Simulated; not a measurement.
# B6Ir: a trial structure relaxed, part 2 of 4

The task: take a trial cell of B6Ir to zero force and stress.

DFT PBE, scalar-relativistic, plane waves, PAW. The steps go on from the part before.

## Step 3: A loose first relaxation

Contents of input.yaml:

```yaml
crystal:
  lattice:
    - [3.85840128, 0.0, 0.0]
    - [-1.92920064, 3.34147353, 0.0]
    - [0.0, 0.0, 4.24828614]
  atoms:
    - { symbol: B, position: [0.5, 0.0, 0.0] }
    - { symbol: B, position: [0.0, 0.5, 0.0] }
    - { symbol: B, position: [0.5, 0.5, 0.0] }
    - { symbol: B, position: [0.5, 0.0, 0.5] }
    - { symbol: B, position: [0.0, 0.5, 0.5] }
    - { symbol: B, position: [0.5, 0.5, 0.5] }
    - { symbol: Ir, position: [0.0, 0.0, 0.0] }
basis:
  ecutwfc: 420
kpoints:
  mp_grid: { grid: [6, 6, 4] }
hamiltonian:
  xc: pbe
scf:
  occupations: { method: gaussian, width: 0.1 }
  lower_state_search: "off"
output:
  forces: true
  stress: true
  eigenvalues: true
relax:
  adjacent_minimum: "off"
  f_tol: 0.04
  max_steps: 70
  cell: { stress_tol: 0.4 }
```

Started as:

```
dft run input.yaml --threads 1 --pin off --max-ram 2560MiB --backend cpu --events-out ev --progress --plain --runs-dir out
```

Standard output:

```text
Warning: RAYON_NUM_THREADS=1 ignored (pool sized by the plan → 1); use --threads N
Engine: dft, x86_64-unknown-linux-gnu
Pseudopotentials: kind: paw
Pseudopotential: B, paw, valence charge 3, recommended cutoff 420 eV (normal), B.paw
Pseudopotential: Ir, paw, valence charge 17, recommended cutoff 420 eV (normal), Ir.paw
Functional definition: PBE
  parameter kappa = 0.804
  parameter beta = 0.06672455060314922
  exchange = pbe_x(kappa = kappa, mu = beta*pi^2/3)
  correlation = pbe_c(beta = beta)
Crystal: 7 atoms, lattice volume = 54.772 Å³
Basis set: ecut = 420 eV, 1083 PW (Γ), exchange–correlation on 54×54×60 points (8 copies of the dense FFT grid, shifted against one another)
Bands: 25, of which v1, the nominal top of the filled ones, is band 18 counted from 1 (17 counted from 0)
Symmetry: 24 space group operations
Space group: P6/mmm (ITA 191), of the structure as read, at distance tolerance 3.8e-5 Å
k-points: 21 of 144
Non-local potential: B, projectors of the file, l = 0: 2, l = 1: 2, l = 2: 1
Non-local potential: Ir, projectors of the file, l = 0: 3, l = 1: 2, l = 2: 2, l = 3: 1
PAW form: soft (Blöchl's): semilocal exchange-correlation on the pseudo side does not see the compensation charge
PAW one-centre angular grid: B, 110 points (default); XC on 64 Gauss nodes
PAW one-centre angular grid: Ir, 590 points (default); XC on 64 Gauss nodes
Initial density: superposition of atomic densities (neutral atoms: chi_scale 0, normalization atom), corrected by the library's trained network
Initial wavefunctions: pseudopotential atomic-orbital guess
Functional: x = pbe(κ = 0.804, μ = 0.2195149727645171), c = pbe(β = 0.06672455060314922)
SCF iter   1: F=—  HF=-12860.377023 eV  |F-HF|=—  |Δ(HF+E_count)|=         —  Δρ=1.37e-2  dr2=6.51e-2  ethr=1.77e-3  ⟨swp⟩=6.5  Hψ=2449  notcnv=0  defer=1
preconditioner: auto → Kerker (q_TF=auto, 2.532 Å⁻¹)  [metal: Δε(μ)=0.015 eV  Ē_g=10.048 eV  σ=0.100 eV  W_gap=0.08  n_scr=20 (ndim 8)  ℏωp=26.1 eV  f_vac=0.000  D(μ)=8.49/eV (n_scr^D=144)]
SCF iter   2: F=—  HF=-12860.367621 eV  |F-HF|=—  |Δ(HF+E_count)|=   9.40e-3  Δρ=7.59e-3  dr2=2.31e-2  ethr=1.86e-4  ⟨swp⟩=1.0  Hψ=693  notcnv=0  defer=1
SCF iter   3: F=—  HF=-12860.362661 eV  |F-HF|=—  |Δ(HF+E_count)|=   4.96e-3  Δρ=7.83e-4  dr2=3.79e-4  ethr=6.61e-5  ⟨swp⟩=2.0  Hψ=694  notcnv=0  defer=1
SCF iter   4: F=—  HF=-12860.362652 eV  |F-HF|=—  |Δ(HF+E_count)|=   9.34e-6  Δρ=1.89e-4  dr2=3.35e-5  ethr=1.08e-6  ⟨swp⟩=1.6  Hψ=600  notcnv=0  defer=1
SCF iter   5: F=—  HF=-12860.362642 eV  |F-HF|=—  |Δ(HF+E_count)|=   9.56e-6  Δρ=3.74e-5  dr2=1.05e-6  ethr=9.58e-8  ⟨swp⟩=2.2  Hψ=655  notcnv=0  defer=1
SCF iter   6: F=-12860.362642 eV  HF=-12860.362642 eV  |F-HF|=3.53e-10  |Δ(HF+E_count)|=   1.26e-7  Δρ=8.96e-6  dr2=3.86e-8  ethr=2.86e-10  ⟨swp⟩=8.8  Hψ=2246  notcnv=0
SCF 1 converged in 6 iterations: F = -12860.362642 eV  dr2 = 3.86e-8
relax step   1: F+E_penalty+E_count = -12860.36264214 eV  Δ(F+E_penalty+E_count) = +0.000e0 eV  max|allowed force component| = 5.494e-31 eV/Å  Δτ_max = 0.0000 Å  P = +46.426 GPa  Ω = 54.772 Å³  (6 SCF iters, dr2 threshold 1.00e-7 eV, accepted)
Crystal: 7 atoms, lattice volume = 60.955 Å³
Basis set: ecut = 420 eV, 1191 PW (Γ), exchange–correlation on 54×54×60 points (8 copies of the dense FFT grid, shifted against one another)
Initial density: handed on by an earlier stage of this run
Initial wavefunctions: those handed on with the density
iter 1 solved again at ethr=1.89e-3 eV; its pass at ethr=3.10e-3 eV (dr2=6.62e-1 eV) is discarded
SCF iter   1: F=—  HF=-12861.606886 eV  |F-HF|=—  |Δ(HF+E_count)|=         —  Δρ=2.47e-2  dr2=6.69e-1  ethr=1.89e-3  ⟨swp⟩=1.0  Hψ=2846  notcnv=0
preconditioner: auto → Kerker (q_TF=auto, 2.487 Å⁻¹)  [metal: Δε(μ)=0.018 eV  Ē_g=9.283 eV  σ=0.100 eV  W_gap=0.10  n_scr=20 (ndim 8)  ℏωp=24.7 eV  f_vac=0.000  D(μ)=7.76/eV (n_scr^D=120)]
SCF iter   2: F=—  HF=-12861.504462 eV  |F-HF|=—  |Δ(HF+E_count)|=   1.02e-1  Δρ=1.18e-2  dr2=1.71e-1  ethr=1.89e-3  ⟨swp⟩=1.1  Hψ=528  notcnv=0
SCF iter   3: F=—  HF=-12861.467713 eV  |F-HF|=—  |Δ(HF+E_count)|=   3.67e-2  Δρ=2.95e-3  dr2=4.74e-3  ethr=4.87e-4  ⟨swp⟩=2.6  Hψ=814  notcnv=0  defer=5
SCF iter   4: F=—  HF=-12861.466954 eV  |F-HF|=—  |Δ(HF+E_count)|=   7.59e-4  Δρ=8.72e-4  dr2=8.33e-4  ethr=1.35e-5  ⟨swp⟩=1.2  Hψ=670  notcnv=0  defer=5
SCF iter   5: F=—  HF=-12861.466882 eV  |F-HF|=—  |Δ(HF+E_count)|=   7.16e-5  Δρ=2.74e-4  dr2=6.94e-5  ethr=2.38e-6  ⟨swp⟩=2.6  Hψ=767  notcnv=0  defer=5
SCF iter   6: F=—  HF=-12861.466883 eV  |F-HF|=—  |Δ(HF+E_count)|=   3.64e-7  Δρ=4.36e-5  dr2=1.08e-6  ethr=1.98e-7  ⟨swp⟩=2.1  Hψ=693  notcnv=0  defer=5
SCF iter   7: F=-12861.466883 eV  HF=-12861.466883 eV  |F-HF|=8.16e-8  |Δ(HF+E_count)|=   4.88e-7  Δρ=1.59e-5  dr2=1.51e-7  ethr=2.00e-9  ⟨swp⟩=7.2  Hψ=2314  notcnv=0
SCF 2 converged in 7 iterations: F = -12861.466883 eV  dr2 = 1.51e-7
relax step   2: F+E_penalty+E_count = -12861.46688296 eV  Δ(F+E_penalty+E_count) = -1.104e0 eV  max|allowed force component| = 4.714e-29 eV/Å  Δτ_max = 0.0000 Å  P = +13.181 GPa  Ω = 60.955 Å³  energy of the carried Pulay correction = -9.640e-3 eV  (7 SCF iters, dr2 threshold 7.00e-7 eV, accepted)
Crystal: 7 atoms, lattice volume = 63.799 Å³
Basis set: ecut = 420 eV, 1263 PW (Γ), exchange–correlation on 54×54×60 points (8 copies of the dense FFT grid, shifted against one another)
iter 1 solved again at ethr=3.25e-4 eV; its pass at ethr=3.10e-3 eV (dr2=1.14e-1 eV) is discarded
SCF iter   1: F=—  HF=-12861.617663 eV  |F-HF|=—  |Δ(HF+E_count)|=         —  Δρ=1.02e-2  dr2=1.14e-1  ethr=3.25e-4  ⟨swp⟩=1.1  Hψ=3038  notcnv=0
preconditioner: auto → Kerker (q_TF=auto, 2.469 Å⁻¹)  [metal: Δε(μ)=0.020 eV  Ē_g=8.935 eV  σ=0.100 eV  W_gap=0.11  n_scr=20 (ndim 8)  ℏωp=24.2 eV  f_vac=0.000  D(μ)=8.28/eV (n_scr^D=120)]
SCF iter   2: F=—  HF=-12861.601513 eV  |F-HF|=—  |Δ(HF+E_count)|=   1.62e-2  Δρ=4.48e-3  dr2=2.41e-2  ethr=3.25e-4  ⟨swp⟩=1.0  Hψ=525  notcnv=0
SCF iter   3: F=—  HF=-12861.596852 eV  |F-HF|=—  |Δ(HF+E_count)|=   4.66e-3  Δρ=1.15e-3  dr2=1.01e-3  ethr=6.90e-5  ⟨swp⟩=1.0  Hψ=525  notcnv=0
SCF iter   4: F=—  HF=-12861.596630 eV  |F-HF|=—  |Δ(HF+E_count)|=   2.21e-4  Δρ=2.22e-4  dr2=4.84e-5  ethr=2.88e-6  ⟨swp⟩=2.4  Hψ=835  notcnv=0
SCF iter   5: F=—  HF=-12861.596630 eV  |F-HF|=—  |Δ(HF+E_count)|=   3.63e-7  Δρ=7.01e-5  dr2=4.23e-6  ethr=1.38e-7  ⟨swp⟩=2.4  Hψ=741  notcnv=0
SCF iter   6: F=-12861.596631 eV  HF=-12861.596631 eV  |F-HF|=5.42e-8  |Δ(HF+E_count)|=   8.41e-7  Δρ=1.50e-5  dr2=1.36e-7  ethr=2.00e-9  ⟨swp⟩=5.5  Hψ=2220  notcnv=0
SCF 3 converged in 6 iterations: F = -12861.596631 eV  dr2 = 1.36e-7
relax step   3: F+E_penalty+E_count = -12861.59663071 eV  Δ(F+E_penalty+E_count) = -1.297e-1 eV  max|allowed force component| = 2.911e-31 eV/Å  Δτ_max = 0.0000 Å  P = +2.118 GPa  Ω = 63.799 Å³  energy of the carried Pulay correction = -1.374e-2 eV  (6 SCF iters, dr2 threshold 7.00e-7 eV, accepted)
[... from here on, the SCF cycles and remarks between the steps are left out ...]
relax step   4: F+E_penalty+E_count = -12861.60075515 eV  Δ(F+E_penalty+E_count) = -4.124e-3 eV  max|allowed force component| = 3.005e-31 eV/Å  Δτ_max = 0.0000 Å  P = -0.059 GPa  Ω = 64.295 Å³  energy of the carried Pulay correction = -1.441e-2 eV  (6 SCF iters, dr2 threshold 7.00e-7 eV, accepted)
relax step   5: F+E_penalty+E_count = -12861.60215643 eV  Δ(F+E_penalty+E_count) = -1.401e-3 eV  max|allowed force component| = 3.850e-31 eV/Å  Δτ_max = 0.0000 Å  P = -0.171 GPa  Ω = 64.150 Å³  energy of the carried Pulay correction = -1.418e-2 eV  (6 SCF iters, dr2 threshold 6.79e-7 eV, accepted)
relax step   6: F+E_penalty+E_count = -12861.60959680 eV  Δ(F+E_penalty+E_count) = -7.440e-3 eV  max|allowed force component| = 6.903e-31 eV/Å  Δτ_max = 0.0000 Å  P = -0.510 GPa  Ω = 63.782 Å³  energy of the carried Pulay correction = -1.361e-2 eV  (6 SCF iters, dr2 threshold 7.00e-7 eV, accepted)
relax step   7: F+E_penalty+E_count = -12861.63493715 eV  Δ(F+E_penalty+E_count) = -2.534e-2 eV  max|allowed force component| = 5.916e-31 eV/Å  Δτ_max = 0.0000 Å  P = -0.850 GPa  Ω = 63.191 Å³  energy of the carried Pulay correction = -1.267e-2 eV  (6 SCF iters, dr2 threshold 7.00e-7 eV, accepted)
relax step   8: F+E_penalty+E_count = -12861.71205831 eV  Δ(F+E_penalty+E_count) = -7.712e-2 eV  max|allowed force component| = 6.339e-31 eV/Å  Δτ_max = 0.0000 Å  P = -0.801 GPa  Ω = 61.881 Å³  energy of the carried Pulay correction = -1.059e-2 eV  (6 SCF iters, dr2 threshold 7.00e-7 eV, accepted)
relax step   9: F+E_penalty+E_count = -12861.91335651 eV  Δ(F+E_penalty+E_count) = -2.013e-1 eV  max|allowed force component| = 2.442e-30 eV/Å  Δτ_max = 0.0000 Å  P = +1.211 GPa  Ω = 59.982 Å³  energy of the carried Pulay correction = -7.498e-3 eV  (6 SCF iters, dr2 threshold 7.00e-7 eV, accepted)
relax step  10: F+E_penalty+E_count = -12862.21326536 eV  Δ(F+E_penalty+E_count) = -2.999e-1 eV  max|allowed force component| = 4.743e-31 eV/Å  Δτ_max = 0.0000 Å  P = +3.959 GPa  Ω = 58.517 Å³  energy of the carried Pulay correction = -4.972e-3 eV  (6 SCF iters, dr2 threshold 7.00e-7 eV, accepted)
relax step  11: F+E_penalty+E_count = -12862.51792810 eV  Δ(F+E_penalty+E_count) = -3.047e-1 eV  max|allowed force component| = 4.836e-31 eV/Å  Δτ_max = 0.0000 Å  P = +5.657 GPa  Ω = 57.885 Å³  energy of the carried Pulay correction = -3.659e-3 eV  (6 SCF iters, dr2 threshold 7.00e-7 eV, accepted)
relax step  12: F+E_penalty+E_count = -12862.85734775 eV  Δ(F+E_penalty+E_count) = -3.394e-1 eV  max|allowed force component| = 9.767e-31 eV/Å  Δτ_max = 0.0000 Å  P = +0.138 GPa  Ω = 60.135 Å³  energy of the carried Pulay correction = -6.660e-3 eV  (6 SCF iters, dr2 threshold 7.00e-7 eV, accepted)
relax step  13: F+E_penalty+E_count = -12863.35275379 eV  Δ(F+E_penalty+E_count) = -4.954e-1 eV  max|allowed force component| = 1.540e-30 eV/Å  Δτ_max = 0.0000 Å  P = +8.574 GPa  Ω = 59.540 Å³  energy of the carried Pulay correction = -5.391e-3 eV  (6 SCF iters, dr2 threshold 7.00e-7 eV, accepted)
relax step  14: F+E_penalty+E_count = -12863.11921175 eV  Δ(F+E_penalty+E_count) = +2.335e-1 eV  max|allowed force component| = 1.155e-30 eV/Å  Δτ_max = 0.0000 Å  P = +9.934 GPa  Ω = 61.739 Å³  energy of the carried Pulay correction = -8.255e-3 eV  (6 SCF iters, dr2 threshold 7.00e-7 eV, rejected (line search))
relax step  15: F+E_penalty+E_count = -12863.44506640 eV  Δ(F+E_penalty+E_count) = -9.231e-2 eV  max|allowed force component| = 9.955e-31 eV/Å  Δτ_max = 0.0000 Å  P = -1.491 GPa  Ω = 62.375 Å³  energy of the carried Pulay correction = -9.456e-3 eV  (7 SCF iters, accepted)
relax step  16: F+E_penalty+E_count = -12863.44060260 eV  Δ(F+E_penalty+E_count) = +4.464e-3 eV  max|allowed force component| = 9.606e-31 eV/Å  Δτ_max = 0.0000 Å  P = +0.810 GPa  Ω = 62.668 Å³  energy of the carried Pulay correction = -9.742e-3 eV  (6 SCF iters, dr2 threshold 7.00e-7 eV, rejected (line search))
relax step  17: F+E_penalty+E_count = -12863.46159224 eV  Δ(F+E_penalty+E_count) = -1.653e-2 eV  max|allowed force component| = 6.048e-30 eV/Å  Δτ_max = 0.0000 Å  P = -0.145 GPa  Ω = 62.402 Å³  energy of the carried Pulay correction = -9.436e-3 eV  (6 SCF iters, accepted)
relax step  18: F+E_penalty+E_count = -12863.71606557 eV  Δ(F+E_penalty+E_count) = -2.545e-1 eV  max|allowed force component| = 7.025e-30 eV/Å  Δτ_max = 0.0000 Å  P = +4.161 GPa  Ω = 62.402 Å³  stress off target by 6.44e0 GPa  SCF on the basis re-selected at this cell (its energy is not comparable with the rows above)  (6 SCF iters)
relax step  19: F+E_penalty+E_count = -12863.75212909 eV  Δ(F+E_penalty+E_count) = -3.606e-2 eV  max|allowed force component| = 3.945e-30 eV/Å  Δτ_max = 0.0000 Å  P = +2.159 GPa  Ω = 63.524 Å³  energy of the carried Pulay correction = -1.641e-3 eV  (6 SCF iters, dr2 threshold 7.00e-7 eV, accepted)
relax step  20: F+E_penalty+E_count = -12863.75492113 eV  Δ(F+E_penalty+E_count) = -2.792e-3 eV  max|allowed force component| = 3.076e-30 eV/Å  Δτ_max = 0.0000 Å  P = -0.833 GPa  Ω = 65.313 Å³  energy of the carried Pulay correction = -4.702e-3 eV  (6 SCF iters, dr2 threshold 7.00e-7 eV, accepted)
relax step  21: F+E_penalty+E_count = -12863.76110974 eV  Δ(F+E_penalty+E_count) = -6.189e-3 eV  max|allowed force component| = 3.397e-30 eV/Å  Δτ_max = 0.0000 Å  P = -0.100 GPa  Ω = 64.688 Å³  energy of the carried Pulay correction = -3.597e-3 eV  (6 SCF iters, dr2 threshold 7.00e-7 eV, accepted)
Basis set: ecut = 420 eV, 1265 PW (Γ), exchange–correlation on 72×72×48 points (8 copies of the dense FFT grid, shifted against one another)
iter 1 solved again at ethr=5.82e-8 eV; its pass at ethr=3.10e-3 eV (dr2=2.04e-5 eV) is discarded
SCF iter   1: F=—  HF=-12863.764581 eV  |F-HF|=—  |Δ(HF+E_count)|=         —  Δρ=1.88e-4  dr2=1.31e-6  ethr=5.82e-8  ⟨swp⟩=3.0  Hψ=3377  notcnv=0
preconditioner: auto → none  [metal: Δε(μ)=0.078 eV  Ē_g=8.246 eV  σ=0.100 eV  W_gap=0.42  n_scr=8 (ndim 8)  ℏωp=24.0 eV  f_vac=0.000  D(μ)=2.09/eV (n_scr^D=8)]
SCF iter   2: F=—  HF=-12863.764625 eV  |F-HF|=—  |Δ(HF+E_count)|=   4.38e-5  Δρ=9.41e-5  dr2=2.80e-7  ethr=3.74e-9  ⟨swp⟩=2.3  Hψ=901  notcnv=0
iter 3 did not close the SCF: its close was put off for the readings that it lacked (scf_convergence_deferred on its scf_iter line)
SCF iter   3: F=-12863.764637 eV  HF=-12863.764637 eV  |F-HF|=3.47e-8  |Δ(HF+E_count)|=   1.23e-5  Δρ=5.47e-6  dr2=2.32e-9  ethr=7.99e-10  ⟨swp⟩=2.0  Hψ=788  notcnv=0
iter 4 did not close the SCF: its close was put off for the readings that it lacked (scf_convergence_deferred on its scf_iter line)
SCF iter   4: F=-12863.764637 eV  HF=-12863.764637 eV  |F-HF|=1.49e-10  |Δ(HF+E_count)|=   3.52e-8  Δρ=6.38e-7  dr2=2.31e-10  ethr=6.62e-12  ⟨swp⟩=2.0  Hψ=897  notcnv=0
iter 5 did not close the SCF: its close was put off for the readings that it lacked (scf_convergence_deferred on its scf_iter line)
SCF iter   5: F=-12863.764637 eV  HF=-12863.764637 eV  |F-HF|=1.27e-11  |Δ(HF+E_count)|=  2.00e-11  Δρ=9.68e-8  dr2=1.86e-12  ethr=1.00e-12  ⟨swp⟩=2.5  Hψ=790  notcnv=0
SCF iter   6: F=-12863.764637 eV  HF=-12863.764637 eV  |F-HF|=1.82e-12  |Δ(HF+E_count)|=  1.09e-11  Δρ=2.15e-8  dr2=1.85e-13  ethr=1.00e-12  ⟨swp⟩=1.7  Hψ=1381  notcnv=0
SCF 22 converged in 6 iterations: F = -12863.764637 eV  dr2 = 1.85e-13
relax step  22: F+E_penalty+E_count = -12863.76463730 eV  Δ(F+E_penalty+E_count) = -3.528e-3 eV  max|allowed force component| = 2.153e-30 eV/Å  Δτ_max = 0.0000 Å  P = -0.119 GPa  Ω = 64.688 Å³  stress off target by 1.47e-1 GPa  SCF on the basis re-selected at this cell (its energy is not comparable with the rows above)  (6 SCF iters)
basis re-selected at this cell: Δ(F+E_penalty+E_count) = -3.528e-3 eV, ΔP = -0.019 GPa vs the last step (what re-selecting the basis moved, of the pressure what is left beyond the Pulay correction that the steps carried, after the strain that the cell walked since its last selection, with what the two solves' SCF thresholds leave and, on support functions, any second-order correction that the steps lacked; it is no measure of the basis error at this ecutwfc). The dense FFT grid was sized anew with the basis: this SCF ran on 36×36×24 points, the steps before it on 32×32×24, so part of this shift can come from that change (see relax.cell in the input reference). This SCF's stress stands 1.47e-1 GPa from its target on what of the cell is left free (relax.cell.stress_tol is 4.00e-1 GPa) and its largest allowed force component is 2.15e-30 eV/Å (relax.f_tol is 4.00e-2 eV/Å): within both
SCF converged after 6 iterations
Free energy (F): -12863.764637 eV
Harris-Foulkes:  -12863.764637 eV  (|F-HF|=1.82e-12)
Internal energy: -12863.754206 eV  (E = F + TS)
E sigma→0 (E₀):  -12863.759422 eV
Entropy (-TS):   -0.010431 eV (-1.490 meV/atom)
Fermi energy:    11.766136 eV
--- Per-component energies (eV) ---
  E_band       = -198.950690
  E_kinetic    = 898.620521
  E_local      = -2085.879490  (includes V_loc(G=0)·N_el)
  E_nonlocal   = 152.664444
  E_hartree    = 802.675694
  E_xc         = -454.769223
  E_vxc        = -520.770507  (∫ρ·V_xc dr)
  E_paw        = -9695.692887  (= ΣΔE_a)
  E_vpaw       = -248.937077  (= ΣTr[D̂ρ^β])
  E_aug_tail   = 0.000046  (compensation charges beyond the density's cutoff)
  E_ewald      = -2481.373312
  E_smearing   = -0.010431  (= −TS)
  E_closure    = -0.000000  (closes the sum)
  Σ components = -12863.764637   (vs F -12863.764637, Δ=0.00e0)
--- Forces (eV/Å), atoms counted from 1 ---
  atom   1  B     -0.00000000    -0.00000000     0.00000000
  atom   2  B     -0.00000000     0.00000000     0.00000000
  atom   3  B      0.00000000     0.00000000     0.00000000
  atom   4  B      0.00000000    -0.00000000     0.00000000
  atom   5  B      0.00000000     0.00000000     0.00000000
  atom   6  B     -0.00000000     0.00000000     0.00000000
  atom   7  Ir    -0.00000000     0.00000000     0.00000000
  max |Σ_I F_I| component: 5.31e-30 eV/Å
--- Stress (GPa, compression-positive) ---
       -0.105511       0.000000       0.000000
        0.000000      -0.105511       0.000000
        0.000000       0.000000      -0.146808
  P = ⅓ Tr σ = -0.1193 GPa (-1.193 kbar)
--- Band table (eV; the first three rows and the last of 21) ---
  k-point 0: bands = ["-79.8228", "-36.8405", "-36.8405", "-36.5182", "-2.1485", "3.3528", "3.3528", "4.3162", "6.0779", "6.2591", "6.2591", "8.0960", "8.4806", "8.4806", "10.5836", "10.5836", "11.1191", "11.1191", "11.7237", "14.3219", "15.4021", "15.8276", "16.2967", "16.2967", "17.5986"]
  k-point 1: bands = ["-79.8218", "-36.8374", "-36.8374", "-36.5539", "-1.4333", "3.7026", "3.8475", "3.8475", "5.2110", "6.7361", "6.7361", "7.3683", "7.3683", "9.8284", "10.0663", "10.0663", "11.4033", "11.4033", "12.1025", "12.8176", "15.1508", "15.5630", "15.5630", "17.2326", "17.2326"]
  k-point 2: bands = ["-79.8208", "-36.8343", "-36.8343", "-36.5895", "0.3554", "0.9297", "4.8418", "4.8418", "5.9001", "5.9001", "7.3677", "7.3677", "7.8435", "7.8912", "9.5855", "9.5855", "11.5812", "11.5812", "11.7097", "13.8880", "13.8880", "15.4612", "15.8402", "17.2127", "18.0300"]
  k-point 20: bands = ["-79.8208", "-36.8343", "-36.8343", "-36.5895", "2.2971", "2.2971", "2.3286", "2.3286", "3.9901", "4.9306", "8.1868", "8.1868", "9.4066", "9.4066", "9.5132", "10.9390", "12.5212", "12.5212", "13.0448", "13.0448", "13.0986", "15.7152", "15.7152", "16.6862", "16.6862"]
--- Relaxed structure (20 steps of the walk, 18 accepted, 2 SCFs on fresh bases) ---
  F+E_penalty+E_count = -12863.76463730 eV   max|allowed force component| = 2.153e-30 eV/Å   (the final SCF, on the basis selected at the relaxed cell)
  cell:  # Å, volume = 64.6883 Å³
    - [4.849066542431919, -2.731251657829661e-34, 0.0]
    - [-2.4245332712159593, 4.199414810387213, 0.0]
    - [0.0, 0.0, 3.1767206834220354]
  atoms:
    - { symbol: B, position: [0.5000000000000001, 1.7756089501706834e-36, 0.0] }
    - { symbol: B, position: [-5.551115123125783e-17, 0.5, 0.0] }
    - { symbol: B, position: [0.5, 0.5, 0.0] }
    - { symbol: B, position: [0.5000000000000001, -4.837997805962427e-35, 0.49999999999999994] }
    - { symbol: B, position: [-5.551115123125783e-17, 0.5, 0.49999999999999994] }
    - { symbol: B, position: [0.5, 0.5, 0.49999999999999994] }
    - { symbol: Ir, position: [3.1902123837395927e-35, 8.048551170458283e-36, 0.0] }
```

Run time: 93 s. Hardware: 1 thread of Intel Xeon at 2.50GHz (Skylake/Cascade Lake), shared host; peak memory 0.38 GiB.

Relaxation path:

```
step  E - E(step 1) (eV/cell)  largest force component (eV/Å)  pressure (GPa)  volume (Å³)
   1                   0.0000                          0.0000           46.43        54.77
   2                  -1.1042                          0.0000           13.18        60.95
   3                  -1.2340                          0.0000            2.12        63.80
   4                  -1.2381                          0.0000           -0.06        64.29
   5                  -1.2395                          0.0000           -0.17        64.15
   6                  -1.2470                          0.0000           -0.51        63.78
   7                  -1.2723                          0.0000           -0.85        63.19
   8                  -1.3494                          0.0000           -0.80        61.88
   9                  -1.5507                          0.0000            1.21        59.98
  10                  -1.8506                          0.0000            3.96        58.52
  11                  -2.1553                          0.0000            5.66        57.88
  12                  -2.4947                          0.0000            0.14        60.13
  13                  -2.9901                          0.0000            8.57        59.54
  14                  -2.7566                          0.0000            9.93        61.74
  15                  -3.0824                          0.0000           -1.49        62.37
  16                  -3.0780                          0.0000            0.81        62.67
  17                  -3.0989                          0.0000           -0.14        62.40
  18                  -3.3534                          0.0000            4.16        62.40
  19                  -3.3895                          0.0000            2.16        63.52
  20                  -3.3923                          0.0000           -0.83        65.31
  21                  -3.3985                          0.0000           -0.10        64.69
  22                  -3.4020                          0.0000           -0.12        64.69
```

Step 1 is the start. Steps 18, 22 each repeat the geometry before them on a plane-wave basis chosen anew, so the energy can jump there without any move. Steps 14, 16 were tried and not accepted.

|  | before | after | change |
| --- | --- | --- | --- |
| a (Å) | 3.858 | 4.849 | +25.7 % |
| b (Å) | 3.858 | 4.849 | +25.7 % |
| c (Å) | 4.248 | 3.177 | -25.2 % |
| volume (Å³/atom) | 7.82 | 9.24 | +18.1 % |
| shortest distance (Å) | 1.929 | 1.588 | -17.7 % |
| space group (0.01 Å) | P6/mmm | P6/mmm | same |

The run keeps the 24 symmetry operations of the start, so it could not have lowered the symmetry.

(Continued in part 3 of 4.)
